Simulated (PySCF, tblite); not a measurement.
# C₂ClF₅: changes of charge, electronic excitations

Wanted: changes of charge, electronic excitations for C₂ClF₅ (`FC(F)(F)C(F)(F)Cl`).

Programs: tblite 0.8.0 and PySCF 2.14.0, with routines of our own; each step states its level. All values are computed. Atoms count from 0.

## (1) The system as given

8 atoms, charge 0, multiplicity 1; geometry from: start built from the parent or by distance geometry.

## (2) Geometry optimisation with GFN2-xTB

The job: settings as JSON, then the geometry in Å.

```
{"job": {"kind": "relax", "xc": "GFN2-xTB", "basis": "xTB"}, "charge": 0, "multiplicity": 1}
F     -1.582700    -0.322400    -0.951600
C     -0.789800    -0.056600     0.106700
F     -1.149300     1.134700     0.726300
F     -0.875200    -1.034500     1.074600
C      0.667400     0.030700    -0.221400
F      0.890000     1.065300    -1.158800
F      1.132900    -1.150100    -0.806700
Cl     1.724900     0.351700     1.181800
```

Started as:

```console
$ OMP_NUM_THREADS=1 python redox_run.py task.json out
```

One launch serves the whole session: the jobs run in the order shown.

Log:

```text
step      E/eV     max force
  0    -883.30798    3.390
  1    -883.61437    0.926
  2    -883.67800    0.718
  3    -883.69795    0.376
  4    -883.71110    0.230
  5    -883.71346    0.198
  6    -883.71629    0.076
  7    -883.71669    0.060
  8    -883.71715    0.045
  9    -883.71734    0.033
 10    -883.71747    0.035
 11    -883.71755    0.028
 12    -883.71764    0.029
 13    -883.71772    0.031
 14    -883.71780    0.026
 15    -883.71786    0.030
 16    -883.71792    0.028
 17    -883.71795    0.018
 18    -883.71796    0.008
```

Relaxation path:

```
step  energy from step 0 (eV)  largest force (eV/Å)
   0                   0.0000                3.3900
   1                  -0.3064                0.9256
   2                  -0.3700                0.7183
   3                  -0.3900                0.3755
   4                  -0.4031                0.2304
   5                  -0.4055                0.1978
   6                  -0.4083                0.0761
   7                  -0.4087                0.0602
   8                  -0.4092                0.0451
   9                  -0.4094                0.0332
  10                  -0.4095                0.0348
  11                  -0.4096                0.0285
  12                  -0.4097                0.0295
  13                  -0.4097                0.0310
  14                  -0.4098                0.0260
  15                  -0.4099                0.0305
  16                  -0.4099                0.0281
  17                  -0.4100                0.0180
  18                  -0.4100                0.0083
```

Distances of close pairs at the start and the end, largest changes first:

| bond | before (Å) | after (Å) | change (Å) |
| --- | --- | --- | --- |
| C4–F5 | 1.414 | 1.336 | -0.077 |
| C1–F2 | 1.390 | 1.328 | -0.062 |
| C4–F6 | 1.398 | 1.336 | -0.061 |
| C1–C4 | 1.496 | 1.554 | +0.058 |
| C1–F3 | 1.379 | 1.328 | -0.050 |
| F0–C1 | 1.349 | 1.329 | -0.020 |
| C4–Cl7 | 1.786 | 1.775 | -0.011 |

The next job starts from the end point, and lists it.

## (3) Vibrational analysis with GFN2-xTB

The job: settings as JSON, then the geometry in Å.

```
{"job": {"kind": "ir", "xc": "GFN2-xTB", "basis": "xTB"}, "charge": 0, "multiplicity": 1}
F     -1.535714    -0.310050    -0.894466
C     -0.767629    -0.053356     0.158762
F     -1.176482     1.089204     0.698684
F     -0.950352    -1.022688     1.048207
C      0.728188     0.040269    -0.252290
F      0.886058     1.012531    -1.155495
F      1.108484    -1.102318    -0.831729
Cl     1.725561     0.365234     1.179196
```

Log:

```text
mode    cm-1     km/mol
  1      40.0      0.17
  2     137.6      2.74
  3     171.8      4.71
  4     279.1      1.30
  5     287.9      0.02
  6     334.9      0.14
  7     390.1     34.16
  8     401.5      6.38
  9     489.3      8.62
 10     533.3      5.45
 11     570.1     40.04
 12     687.1     29.81
 13     862.1     85.95
 14    1049.9    168.21
 15    1088.5     97.84
 16    1118.2    279.98
 17    1126.2    345.04
 18    1177.7     74.27
ZPE 64.271  H(298)-E 87.119  G(298)-E -21.908 kJ/mol  S 365.68 J/(mol K)
```

The strongest bands and the atoms that carry them (share of the mass-weighted mode):

```csv
cm⁻¹,km/mol,atoms
390,34.2,"Cl7 51 %, F6 21 %, F5 21 %"
570,40.0,"F6 25 %, F5 25 %, C4 16 %, F0 13 %"
862,86.0,"C4 73 %, F0 12 %"
1050,168.2,"C4 39 %, C1 23 %, F5 12 %, F6 12 %"
1088,97.8,"C4 70 %, F6 13 %, F5 13 %"
1118,280.0,"C1 73 %, F0 14 %"
1126,345.0,"C1 71 %, F2 12 %, F3 12 %"
1178,74.3,"C1 48 %, C4 36 %"
```

## (4) Relaxing the molecule at PBE0-D3(BJ)/def2-SVP

The job, as its differences from that of step 3:

```diff
@@ -1,2 +1,2 @@
-{"job": {"kind": "ir", "xc": "GFN2-xTB", "basis": "xTB"}, "charge": 0, "multiplicity": 1}
+{"job": {"xc": "PBE0", "basis": "def2-SVP", "d3": "d3bj", "grid": 1, "kind": "geom"}, "charge": 0, "multiplicity": 1}
 F     -1.535714    -0.310050    -0.894466
```

Log:

```text
step   0  E = -1034.34354459  max force = 0.011823
step   1  E = -1034.34030250  max force = 0.024442
step   2  E = -1034.34384473  max force = 0.013734
step   3  E = -1034.34447374  max force = 0.005362
step   4  E = -1034.34456397  max force = 0.002834
step   5  E = -1034.34457489  max force = 0.000470
step   6  E = -1034.34457544  max force = 0.000170
optimisation converged
```

It took 40 s on 1 thread of Arm Neoverse V2, shared host; peak memory 0.5 GiB.

Along the way: (the energy doesn't fall at every step)

| step | energy from step 0 (eV) | largest force component (eV/Å) |
| --- | --- | --- |
| 0 | 0.0000 | 0.6080 |
| 1 | 0.0882 | 1.2569 |
| 2 | -0.0082 | 0.7062 |
| 3 | -0.0253 | 0.2757 |
| 4 | -0.0277 | 0.1457 |
| 5 | -0.0280 | 0.0242 |
| 6 | -0.0281 | 0.0087 |

Close pairs (by a distance rule), those that changed most:

| bond | before (Å) | after (Å) | change (Å) |
| --- | --- | --- | --- |
| C4–Cl7 | 1.775 | 1.760 | -0.015 |
| C4–F5 | 1.336 | 1.328 | -0.008 |
| C4–F6 | 1.336 | 1.328 | -0.008 |
| C1–C4 | 1.554 | 1.547 | -0.007 |
| C1–F3 | 1.328 | 1.322 | -0.006 |
| C1–F2 | 1.328 | 1.323 | -0.006 |
| F0–C1 | 1.329 | 1.325 | -0.004 |

The final coordinates are the input of the step that follows.

| at the end point | value |
| --- | --- |
| point group (found at 0.08 Å tolerance) | Cs |
| rotational constants (GHz, main isotopes) | 2.363, 1.534, 1.380 |
| dipole moment (D) | 0.34 |

## (5) Harmonic vibrations (C₂ClF₅): PBE0-D3(BJ)/def2-SVP

The job: settings as JSON, then the geometry in Å.

```
{"job": {"xc": "PBE0", "basis": "def2-SVP", "d3": "d3bj", "grid": 2, "kind": "hessian"}, "charge": 0, "multiplicity": 1}
F     -1.296824     0.153920     1.197531
C     -0.045824     0.179334     0.762546
F      0.451220     1.389850     0.953942
F      0.665629    -0.699819     1.447924
C     -0.030551    -0.176202    -0.743439
F     -0.784908     0.701388    -1.394705
F     -0.554968    -1.386446    -0.898022
Cl     1.611530    -0.145372    -1.374757
```

Log:

```text
coarse grid: 9232 points
cycle   1  E = -1033.9714555069  dE =  1.486e+00  |g| = 1.192e+00  |ddm| = 3.091e+00
cycle   2  E = -1033.5859489318  dE =  3.855e-01  |g| = 1.955e+00  |ddm| = 2.121e+00
cycle   3  E = -1034.2271076096  dE = -6.412e-01  |g| = 4.859e-02  |ddm| = 1.345e+00
cycle   4  E = -1034.2273181353  dE = -2.105e-04  |g| = 3.646e-02  |ddm| = 6.888e-02
cycle   5  E = -1034.2275745357  dE = -2.564e-04  |g| = 8.192e-03  |ddm| = 3.351e-02
cycle   6  E = -1034.2275854219  dE = -1.089e-05  |g| = 1.382e-03  |ddm| = 6.327e-03
cycle   7  E = -1034.2275857469  dE = -3.250e-07  |g| = 3.613e-04  |ddm| = 1.301e-03
final grid: 92184 points
cycle   8  E = -1034.3445948064  dE = -2.578e-05  |g| = 5.195e-03  |ddm| = 1.608e-02
cycle   9  E = -1034.3445902407  dE =  4.566e-06  |g| = 7.518e-03  |ddm| = 9.098e-03
cycle  10  E = -1034.3445997207  dE = -9.480e-06  |g| = 3.427e-04  |ddm| = 4.921e-03
cycle  11  E = -1034.3445997442  dE = -2.342e-08  |g| = 1.172e-04  |ddm| = 5.796e-04
cycle  12  E = -1034.3445997469  dE = -2.760e-09  |g| = 4.759e-05  |ddm| = 1.634e-04
cycle  13  E = -1034.3445997474  dE = -4.486e-10  |g| = 5.197e-06  |ddm| = 4.393e-05
cycle  14  E = -1034.3445997474  dE = -4.320e-12  |g| = 2.162e-06  |ddm| = 6.542e-06
converged SCF energy = -1034.3445997474

mode    cm-1
  1      61.6
  2     183.2
  3     218.4
  4     319.2
  5     336.1
  6     370.6
  7     448.1
  8     460.3
  9     568.4
 10     609.6
 11     666.9
 12     784.2
 13    1010.2
 14    1184.8
 15    1263.6
 16    1299.1
 17    1312.6
 18    1406.9
ZPE 74.789  H(298)-E 95.738  G(298)-E -9.388 kJ/mol  S 352.59 J/(mol K)
```

Wall time 4.2 min (1 thread of Arm Neoverse V2, shared host); peak memory 1.7 GiB.

Zero-point energy 74.79 kJ/mol (xTB gave 64.27).

## (6) Single point (C₂ClF₅): wB97X-D3(BJ)/ma-def2-TZVP

Geometry: PBE0-D3(BJ)/def2-SVP.

The job, as its differences from that of step 5:

```diff
@@ -1,2 +1,2 @@
-{"job": {"xc": "PBE0", "basis": "def2-SVP", "d3": "d3bj", "grid": 2, "kind": "hessian"}, "charge": 0, "multiplicity": 1}
+{"job": {"kind": "sp", "xc": "wB97X", "basis": "ma-def2-TZVP", "d3": "d3bj", "grid": 2}, "charge": 0, "multiplicity": 1}
 F     -1.296824     0.153920     1.197531
```

Log:

```text
coarse grid: 9232 points
cycle   1  E = -1035.6160340958  dE =  1.754e+00  |g| = 1.357e+00  |ddm| = 2.197e+00
cycle   2  E = -1035.5201927203  dE =  9.584e-02  |g| = 1.703e+00  |ddm| = 1.592e+00
cycle   3  E = -1035.9513053451  dE = -4.311e-01  |g| = 6.983e-02  |ddm| = 7.972e-01
cycle   4  E = -1035.9522427884  dE = -9.374e-04  |g| = 3.367e-02  |ddm| = 7.169e-02
cycle   5  E = -1035.9524530747  dE = -2.103e-04  |g| = 9.969e-03  |ddm| = 2.947e-02
cycle   6  E = -1035.9524750911  dE = -2.202e-05  |g| = 3.244e-03  |ddm| = 1.041e-02
cycle   7  E = -1035.9524783324  dE = -3.241e-06  |g| = 9.927e-04  |ddm| = 4.894e-03
final grid: 92184 points
cycle   8  E = -1035.9597821148  dE = -9.867e-05  |g| = 1.037e-02  |ddm| = 4.249e-02
cycle   9  E = -1035.9597825121  dE = -3.973e-07  |g| = 9.403e-03  |ddm| = 7.310e-03
cycle  10  E = -1035.9597930912  dE = -1.058e-05  |g| = 1.133e-03  |ddm| = 3.856e-03
cycle  11  E = -1035.9597932713  dE = -1.801e-07  |g| = 1.370e-04  |ddm| = 7.329e-04
cycle  12  E = -1035.9597932750  dE = -3.746e-09  |g| = 5.825e-05  |ddm| = 1.762e-04
converged SCF energy = -1035.9597932750
```

Wall time 21 s (1 thread of Arm Neoverse V2, shared host); peak memory 1.1 GiB.

## (7) Single point (C₂ClF₅+ (doublet)): wB97X-D3(BJ)/ma-def2-TZVP

Geometry: PBE0-D3(BJ)/def2-SVP, that of another charge or spin state.

The job, as its differences from that of step 6:

```diff
@@ -1,2 +1,2 @@
-{"job": {"kind": "sp", "xc": "wB97X", "basis": "ma-def2-TZVP", "d3": "d3bj", "grid": 2}, "charge": 0, "multiplicity": 1}
+{"job": {"kind": "sp", "xc": "wB97X", "basis": "ma-def2-TZVP", "d3": "d3bj", "grid": 2}, "charge": 1, "multiplicity": 2}
 F     -1.296824     0.153920     1.197531
```

Log:

```text
final grid: 92184 points
cycle   1  E = -1035.4840556294  dE = -2.990e-09  |g| = 2.891e-05  |ddm| = 7.277e-05
converged SCF energy = -1035.4840556294
```

It took 1.9 min on 1 thread of Arm Neoverse V2, shared host; peak memory 1.5 GiB.

## (8) Geometry optimisation with GFN2-xTB

This step treats C2ClF5+ (doublet), labelled `FC(F)=[Cl+].F[C](F)F` (the label fixes atoms and charge, not where charge and spin sit).

The job: settings as JSON, then the geometry in Å.

```
{"job": {"kind": "relax", "xc": "GFN2-xTB", "basis": "xTB"}, "charge": 1, "multiplicity": 2}
F     -1.280600     0.147800     1.192200
C     -0.056600     0.188000     0.739500
F      0.468700     1.382200     0.957100
F      0.663100    -0.685200     1.427300
C     -0.033800    -0.180000    -0.732100
F     -0.795900     0.699700    -1.403500
F     -0.554500    -1.380600    -0.909000
Cl     1.623000    -0.136400    -1.369700
```

Log:

```text
step      E/eV     max force
  0    -866.56482    3.443
  1    -866.80219    1.335
  2    -866.87215    0.623
  3    -866.89262    0.240
  4    -866.89535    0.120
  5    -866.89665    0.104
  6    -866.89772    0.070
  7    -866.89839    0.081
  8    -866.89884    0.054
  9    -866.89911    0.049
 10    -866.89925    0.028
 11    -866.89931    0.021
 12    -866.89934    0.016
 13    -866.89937    0.012
 14    -866.89938    0.015
 15    -866.89940    0.017
 16    -866.89942    0.018
 17    -866.89943    0.011
 18    -866.89944    0.009
```

Relaxation path:

```
step  energy from step 0 (eV)  largest force (eV/Å)
   0                   0.0000                3.4431
   1                  -0.2374                1.3354
   2                  -0.3073                0.6226
   3                  -0.3278                0.2400
   4                  -0.3305                0.1203
   5                  -0.3318                0.1040
   6                  -0.3329                0.0697
   7                  -0.3336                0.0812
   8                  -0.3340                0.0537
   9                  -0.3343                0.0488
  10                  -0.3344                0.0280
  11                  -0.3345                0.0209
  12                  -0.3345                0.0162
  13                  -0.3345                0.0122
  14                  -0.3346                0.0150
  15                  -0.3346                0.0171
  16                  -0.3346                0.0175
  17                  -0.3346                0.0110
  18                  -0.3346                0.0088
```

Distances of close pairs at the start and the end, largest changes first:

```
  bond  before (Å)  after (Å)  change (Å)
 C1–C4       1.517      1.760      +0.243
 C4–F5       1.344      1.307      -0.037
 C1–F3       1.324      1.296      -0.028
 C1–F2       1.323      1.296      -0.027
C4–Cl7       1.776      1.751      -0.025
 C4–F6       1.321      1.307      -0.014
 F0–C1       1.306      1.294      -0.012
```

The next job starts from the end point, and lists it.

## (9) Harmonic vibrations with GFN2-xTB

The job: settings as JSON, then the geometry in Å.

```
{"job": {"kind": "ir", "xc": "GFN2-xTB", "basis": "xTB"}, "charge": 1, "multiplicity": 2}
F     -1.290750     0.154390     1.186529
C     -0.040708     0.204477     0.855520
F      0.457971     1.395562     0.964382
F      0.672149    -0.695897     1.455806
C     -0.027017    -0.198519    -0.857974
F     -0.806683     0.696803    -1.403933
F     -0.572857    -1.384630    -0.911599
Cl     1.641315    -0.136708    -1.386842
```

Log:

```text
mode    cm-1     km/mol
  1      48.6      0.81
  2     138.3      2.18
  3     168.8      3.36
  4     240.5      1.09
  5     276.8      0.08
  6     279.9      0.44
  7     376.9      4.10
  8     399.5     28.82
  9     481.1     13.36
 10     500.6     12.09
 11     540.2     16.36
 12     582.7     99.94
 13     668.1     40.31
 14     969.8    159.44
 15    1085.1    107.41
 16    1181.0     63.92
 17    1238.3    262.60
 18    1245.1    359.08
ZPE 62.333  H(298)-E 85.953  G(298)-E -26.115 kJ/mol  S 375.88 J/(mol K)
```

The strongest bands and the atoms that carry them (share of the mass-weighted mode):

```
cm⁻¹  km/mol                               atoms
 400    28.8          Cl7 48 %, F6 24 %, F5 24 %
 583    99.9  C1 23 %, C4 17 %, F6 17 %, F5 17 %
 668    40.3  C4 33 %, C1 17 %, F2 12 %, F3 12 %
 970   159.4  C1 32 %, F0 23 %, F3 21 %, F2 21 %
1085   107.4           C4 58 %, F6 20 %, F5 20 %
1181    63.9           C4 65 %, F5 14 %, F6 14 %
1238   262.6                    C1 70 %, F0 19 %
1245   359.1           C1 66 %, F3 13 %, F2 13 %
```

## (10) Geometry optimisation at PBE0-D3(BJ)/def2-SVP

This step treats C2ClF5+ (doublet), labelled `FC(F)=[Cl+].F[C](F)F` (the label fixes atoms and charge, not where charge and spin sit).

The job: settings as JSON, then the geometry in Å.

```
{"job": {"xc": "PBE0", "basis": "def2-SVP", "d3": "d3bj", "grid": 1, "kind": "geom"}, "charge": 1, "multiplicity": 2}
F     -1.296824     0.153920     1.197531
C     -0.045824     0.179334     0.762546
F      0.451220     1.389850     0.953942
F      0.665629    -0.699819     1.447924
C     -0.030551    -0.176202    -0.743439
F     -0.784908     0.701388    -1.394705
F     -0.554968    -1.386446    -0.898022
Cl     1.611530    -0.145372    -1.374757
```

Log:

```text
step   0  E = -1033.87822202  max force = 0.091829
step   1  E = -1033.90570304  max force = 0.040063
step   2  E = -1033.90819398  max force = 0.024354
step   3  E = -1033.90988634  max force = 0.015173
step   4  E = -1033.91046410  max force = 0.007430
step   5  E = -1033.91094810  max force = 0.006781
step   6  E = -1033.91128203  max force = 0.005604
step   7  E = -1033.91140046  max force = 0.001958
step   8  E = -1033.91142467  max force = 0.000361
step   9  E = -1033.91143361  max force = 0.000928
step  10  E = -1033.91143577  max force = 0.002290
step  11  E = -1033.91143945  max force = 0.002268
step  12  E = -1033.91145095  max force = 0.001519
step  13  E = -1033.91146072  max force = 0.000842
step  14  E = -1033.91146384  max force = 0.000086
optimisation converged
```

Wall time 2.4 min (1 thread of Arm Neoverse V2, shared host); peak memory 0.53 GiB.

Along the way:

```
step  energy from step 0 (eV)  largest force component (eV/Å)
   0                   0.0000                          4.7220
   1                  -0.7478                          2.0601
   2                  -0.8156                          1.2523
   3                  -0.8616                          0.7802
   4                  -0.8774                          0.3821
   5                  -0.8905                          0.3487
   6                  -0.8996                          0.2882
   7                  -0.9028                          0.1007
   8                  -0.9035                          0.0186
   9                  -0.9037                          0.0477
  10                  -0.9038                          0.1178
  11                  -0.9039                          0.1166
  12                  -0.9042                          0.0781
  13                  -0.9045                          0.0433
  14                  -0.9046                          0.0044
```

Close pairs (by a distance rule), those that changed most:

```csv
bond,before (Å),after (Å),change (Å)
C1–C4,1.547,2.083,+0.536
C4–Cl7,1.760,1.675,-0.084
F0–C1,1.325,1.272,-0.053
C1–F2,1.323,1.272,-0.051
C1–F3,1.322,1.272,-0.051
C4–F6,1.328,1.280,-0.048
C4–F5,1.328,1.280,-0.048
```

The next job starts from the end point, and lists it.

```
                         at the end point                value
  point group (found at 0.08 Å tolerance)                   Cs
rotational constants (GHz, main isotopes)  2.307, 1.430, 1.275
                                     ⟨S²⟩                0.752
```

## (11) Harmonic vibrations (C2ClF5+ (doublet), FC(F)=[Cl+].F[C](F)F): PBE0-D3(BJ)/def2-SVP

The job: settings as JSON, then the geometry in Å.

```
{"job": {"xc": "PBE0", "basis": "def2-SVP", "d3": "d3bj", "grid": 2, "kind": "hessian"}, "charge": 1, "multiplicity": 2}
F     -1.288604     0.027229     1.243704
C     -0.050948     0.213338     1.015887
F      0.347065     1.420688     1.050021
F      0.743799    -0.652933     1.501213
C     -0.008976    -0.221222    -1.021315
F     -0.867893     0.638541    -1.423625
F     -0.454867    -1.420626    -0.983103
Cl     1.597468     0.012140    -1.436215
```

Log:

```text
coarse grid: 9232 points
cycle   1  E = -1033.4868133799  dE =  2.123e+00  |g| = 8.905e-01  |ddm| = 2.310e+00
cycle   2  E = -1032.9384212634  dE =  5.484e-01  |g| = 1.565e+00  |ddm| = 1.656e+00
cycle   3  E = -1033.7943733794  dE = -8.560e-01  |g| = 6.432e-02  |ddm| = 1.068e+00
cycle   4  E = -1033.7953477893  dE = -9.744e-04  |g| = 4.120e-02  |ddm| = 1.089e-01
cycle   5  E = -1033.7961535244  dE = -8.057e-04  |g| = 1.346e-02  |ddm| = 5.660e-02
cycle   6  E = -1033.7962317289  dE = -7.820e-05  |g| = 1.676e-03  |ddm| = 1.314e-02
cycle   7  E = -1033.7962335237  dE = -1.795e-06  |g| = 9.017e-04  |ddm| = 2.721e-03
final grid: 92184 points
cycle   8  E = -1033.9112340171  dE = -1.947e-05  |g| = 3.074e-03  |ddm| = 8.962e-03
cycle   9  E = -1033.9112302149  dE =  3.802e-06  |g| = 4.605e-03  |ddm| = 5.317e-03
cycle  10  E = -1033.9112373887  dE = -7.174e-06  |g| = 2.551e-04  |ddm| = 3.003e-03
cycle  11  E = -1033.9112374187  dE = -3.003e-08  |g| = 8.418e-05  |ddm| = 4.122e-04
cycle  12  E = -1033.9112374227  dE = -3.978e-09  |g| = 3.033e-05  |ddm| = 1.347e-04
cycle  13  E = -1033.9112374235  dE = -7.885e-10  |g| = 1.829e-05  |ddm| = 6.856e-05
cycle  14  E = -1033.9112374237  dE = -2.151e-10  |g| = 6.522e-06  |ddm| = 2.987e-05
cycle  15  E = -1033.9112374238  dE = -4.275e-11  |g| = 1.644e-06  |ddm| = 1.680e-05
converged SCF energy = -1033.9112374238

mode    cm-1
  1      28.5
  2     137.4
  3     150.6
  4     178.1
  5     230.8
  6     250.8
  7     413.9
  8     482.9
  9     562.2
 10     564.5
 11     643.3
 12     739.7
 13     784.9
 14    1016.3
 15    1306.3
 16    1430.8
 17    1515.2
 18    1523.1
ZPE 71.533  H(298)-E 94.731  G(298)-E -17.877 kJ/mol  S 377.69 J/(mol K)
```

Wall time 8 min (1 thread of Arm Neoverse V2, shared host); peak memory 1.9 GiB.

Zero-point energy 71.53 kJ/mol (xTB gave 62.33).

## (12) Single point (C2ClF5): wB97X-D3(BJ)/ma-def2-TZVP

Geometry: PBE0-D3(BJ)/def2-SVP, that of another charge or spin state.

The job, as its differences from that of step 11:

```diff
@@ -1,2 +1,2 @@
-{"job": {"xc": "PBE0", "basis": "def2-SVP", "d3": "d3bj", "grid": 2, "kind": "hessian"}, "charge": 1, "multiplicity": 2}
+{"job": {"kind": "sp", "xc": "wB97X", "basis": "ma-def2-TZVP", "d3": "d3bj", "grid": 2}, "charge": 0, "multiplicity": 1}
 F     -1.288604     0.027229     1.243704
```

Log:

```text
coarse grid: 9232 points
cycle   1  E = -1035.6024708370  dE =  1.910e+00  |g| = 1.202e+00  |ddm| = 2.442e+00
cycle   2  E = -1035.5940906553  dE =  8.380e-03  |g| = 1.349e+00  |ddm| = 1.337e+00
cycle   3  E = -1035.8571284567  dE = -2.630e-01  |g| = 7.535e-02  |ddm| = 6.385e-01
cycle   4  E = -1035.8581764401  dE = -1.048e-03  |g| = 2.916e-02  |ddm| = 7.128e-02
cycle   5  E = -1035.8583975467  dE = -2.211e-04  |g| = 1.007e-02  |ddm| = 4.097e-02
cycle   6  E = -1035.8584289611  dE = -3.141e-05  |g| = 3.774e-03  |ddm| = 1.477e-02
cycle   7  E = -1035.8584347741  dE = -5.813e-06  |g| = 1.274e-03  |ddm| = 7.393e-03
final grid: 92184 points
cycle   8  E = -1035.8625683919  dE = -8.639e-05  |g| = 1.206e-02  |ddm| = 3.438e-02
cycle   9  E = -1035.8625690070  dE = -6.152e-07  |g| = 1.133e-02  |ddm| = 8.403e-03
cycle  10  E = -1035.8625845099  dE = -1.550e-05  |g| = 9.566e-04  |ddm| = 4.411e-03
cycle  11  E = -1035.8625846618  dE = -1.519e-07  |g| = 1.830e-04  |ddm| = 7.865e-04
cycle  12  E = -1035.8625846799  dE = -1.815e-08  |g| = 9.371e-05  |ddm| = 4.839e-04
cycle  13  E = -1035.8625846833  dE = -3.371e-09  |g| = 3.261e-05  |ddm| = 1.773e-04
converged SCF energy = -1035.8625846833
```

Wall time 24 s (1 thread of Arm Neoverse V2, shared host); peak memory 1.1 GiB.

(Continued in part 2 of 2.)
